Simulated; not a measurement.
# BaNd: one candidate of a structure search, part 2 of 2

Where does this trial cell of BaNd go when cell and atoms are let free?

DFT PBE, scalar-relativistic, plane waves, PAW; 4f electrons in the core of a trivalent norm-conserving potential.

### Step 4. Full relaxation

The end of the coarse run is made exact in the group found at a tolerance of 0.06 Å and reduced to its primitive cell.

Input file input.yaml:

```yaml
crystal:
  lattice:
    - [0.0, 3.5801688504, 3.5801688504]
    - [3.5801688504, 0.0, 3.5801688504]
    - [3.5801688504, 3.5801688504, 0.0]
  atoms:
    - { symbol: Ba, position: [0.0, 0.0, 0.0] }
    - { symbol: Nd, position: [0.5, 0.5, 0.5] }
basis:
  ecutwfc: 660
kpoints:
  mp_grid: { grid: [14, 14, 14] }
hamiltonian:
  xc: pbe
  pseudopotentials:
    kind: paw
    paw: { Nd: "pseudopotentials/pbe/nc/lanthanide_3plus/Nd.nc.paw" }
scf:
  occupations: { method: gaussian, width: 0.1 }
output:
  forces: true
  stress: true
  eigenvalues: true
relax:
  adjacent_minimum: "off"
  f_tol: 0.01
  max_steps: 80
  cell: { stress_tol: 0.05 }
```

Launch:

```
> dft run input.yaml --threads 1 --pin off --max-ram 2560MiB --backend cpu --events-out ev --progress --plain --runs-dir out
```

Standard output (excerpt; [...] marks lines left out):

```text
Warning: RAYON_NUM_THREADS=1 ignored (pool sized by the plan → 1); use --threads N
Nd: read from a norm-conserving record beside PAW files; such a site has no one-centre terms, and under a hybrid no exact exchange with its core (scaled_semilocal), whatever hamiltonian.pseudopotentials.frozen_core_exchange says
[...]
Pseudopotentials: kind: paw
Pseudopotential: Ba, paw, valence charge 10, recommended cutoff 420 eV (normal), Ba.paw
Pseudopotential: Nd, nc, valence charge 11, recommended cutoff 653.07327 eV (normal), <dir>
Functional definition: PBE
[...]
Crystal: 2 atoms, lattice volume = 91.778 Å³
Basis set: ecut = 660 eV, 3527 PW (Γ), exchange–correlation on 90×90×90 points (8 copies of the dense FFT grid, shifted against one another)
Bands: 15, of which v1, the nominal top of the filled ones, is band 11 counted from 1 (10 counted from 0)
Symmetry: 48 space group operations
[...]
--- Stress (GPa, compression-positive) ---
        0.000673       0.000000       0.000000
        0.000000       0.000673       0.000000
        0.000000       0.000000       0.000673
  P = ⅓ Tr σ = 0.0007 GPa (0.007 kbar)
--- Band table (eV; the first three rows and the last of 104) ---
  k-point 0: bands = ["-30.8054", "-19.9804", "-11.8868", "-11.8868", "-11.8868", "-5.1892", "-5.1892", "-5.1892", "5.0930", "7.5691", "7.5691", "7.5691", "7.5741", "7.5741", "12.2682"]
[...]
--- Relaxed structure (3 steps of the walk, 3 accepted, 1 SCFs on fresh bases) ---
  F+E_penalty+E_count = -6988.04453502 eV   max|allowed force component| = 6.541e-30 eV/Å   (the final SCF, on the basis selected at the relaxed cell)
  cell:  # Å, volume = 91.1420 Å³
    - [2.5285783713244367e-33, 3.571874800618376, 3.571874800618376]
    - [3.571874800618376, 1.3502735887173315e-33, 3.571874800618376]
    - [3.571874800618376, 3.571874800618376, 1.1528279224426273e-33]
  atoms:
    - { symbol: Ba, position: [-5.253358274051581e-37, -3.152014946267279e-37, -4.552910482637133e-37] }
    - { symbol: Nd, position: [0.5, 0.5, 0.5] }
```

It took 58 s on 1 thread of Arm Neoverse V1, shared host; peak memory 0.56 GiB.

The steps of the relaxation:

```
step  energy from step 1 (eV/cell)  largest force component (eV/Å)  pressure (GPa)  volume (Å³)
   1                        0.0000                          0.0000           -0.09        91.78
   2                       -0.0001                          0.0000           -0.05        91.49
   3                       -0.0002                          0.0000            0.00        91.14
   4                       -0.0002                          0.0000            0.00        91.14
```

Step 1 is the start. Step 4 repeats the geometry before it on a plane-wave basis chosen anew for that cell, so its energy need not be comparable with the rows above.

Lengths and angles in the start's conventional setting:

|  | before | after | change |
| --- | --- | --- | --- |
| a (Å) | 7.160 | 7.144 | -0.2 % |
| b (Å) | 7.160 | 7.144 | -0.2 % |
| c (Å) | 7.160 | 7.144 | -0.2 % |
| volume (Å³/atom) | 45.89 | 45.57 | -0.7 % |
| shortest distance (Å) | 3.580 | 3.572 | -0.2 % |
| space group (0.01 Å) | Fm-3m | Fm-3m | same |

Forces and stress were held to the start's 48 operations: a distortion of lower symmetry was not tested.

### Step 5. Changed: ecutrho_ratio 12, ecutwfc left out

input.yaml, as its differences from that of step 4:

```diff
@@ -9,3 +9,3 @@
 basis:
-  ecutwfc: 660
+  ecutrho_ratio: 12
 kpoints:
@@ -21,4 +21,4 @@
   forces: true
+  eigenvalues: true
   stress: true
-  eigenvalues: true
 relax:
```

Launch:

```
> dft run input.yaml --threads 1 --pin off --max-ram 2560MiB --backend cpu --events-out ev --progress --plain --runs-dir out
```

Standard output (excerpt; [...] marks lines left out):

```text
Warning: RAYON_NUM_THREADS=1 ignored (pool sized by the plan → 1); use --threads N
Nd: read from a norm-conserving record beside PAW files; such a site has no one-centre terms, and under a hybrid no exact exchange with its core (scaled_semilocal), whatever hamiltonian.pseudopotentials.frozen_core_exchange says
[...]
[... 4 set-up lines as earlier in the session ...]
[...]
Crystal: 2 atoms, lattice volume = 91.778 Å³
Basis set: ecut = 653.07327 eV, 3479 PW (Γ), exchange–correlation on 150×150×150 points (8 copies of the dense FFT grid, shifted against one another)
Bands: 15, of which v1, the nominal top of the filled ones, is band 11 counted from 1 (10 counted from 0)
[... 1 set-up line as earlier in the session ...]
[...]
--- Stress (GPa, compression-positive) ---
        0.000636      -0.000000      -0.000000
       -0.000000       0.000636      -0.000000
       -0.000000      -0.000000       0.000636
  P = ⅓ Tr σ = 0.0006 GPa (0.006 kbar)
--- Band table (eV; the first three rows and the last of 104) ---
  k-point 0: bands = ["-30.8054", "-19.9805", "-11.8868", "-11.8868", "-11.8868", "-5.1893", "-5.1893", "-5.1893", "5.0930", "7.5690", "7.5690", "7.5690", "7.5740", "7.5740", "12.2681"]
[...]
--- Relaxed structure (3 steps of the walk, 3 accepted, 1 SCFs on fresh bases) ---
  F+E_penalty+E_count = -6988.04452135 eV   max|allowed force component| = 9.072e-30 eV/Å   (the final SCF, on the basis selected at the relaxed cell)
  cell:  # Å, volume = 91.1424 Å³
    - [-8.04747896702426e-34, 3.5718803280394154, 3.5718803280394154]
    - [3.5718803280394154, -2.4075632855431665e-33, 3.5718803280394154]
    - [3.5718803280394154, 3.5718803280394154, -3.2123111822455926e-33]
  atoms:
    - { symbol: Ba, position: [-1.0506716609973804e-37, 1.0506716613235516e-37, -3.5022387531131786e-38] }
    - { symbol: Nd, position: [0.5, 0.5, 0.5] }
```

Wall time 63 s (1 thread of Arm Neoverse V1, shared host); peak memory 0.86 GiB.

```csv
run,ending,energy change,pressure (GPa),gap (eV),force (eV/Å),cycles,time
step 4,converged,0,0.0,0.00,0.00,-,58 s
variant,converged,0.0 meV/atom,0.0,0.00,0.00,-,63 s
```

Changing the numerical grids and cutoff leaves the energy as it was (0.0 meV/atom).

### Step 6. Summary of results

What follows sums up all 2 parts. Changes of volume or cell count from the first structure of part 1.

| quantity | value |
| --- | --- |
| symmetry at the end (tolerance 0.05 Å) | space group Fm-3m (No. 225) |
| conventional cell | a = 7.144 Å, b = 7.144 Å, c = 7.144 Å, α = 90.00°, β = 90.00°, γ = 90.00° |
| volume | 45.57 Å³/atom |
| energy over the elements | +0.75 eV/atom |
| gap on the mesh | none (metal) |

In words: The space group Fm-3m (No. 225) is kept, and the volume per atom grows by 31.0 % from the first guess. The formation energy is positive, so the separate elements lie lower. No finished test with a distortion of lower symmetry is shown, so the end may be a saddle point. Spin-orbit coupling is left out for Nd. The lanthanide's 4f electrons sit in the core of its potential, so it is trivalent by construction and shows no f bands or moments.

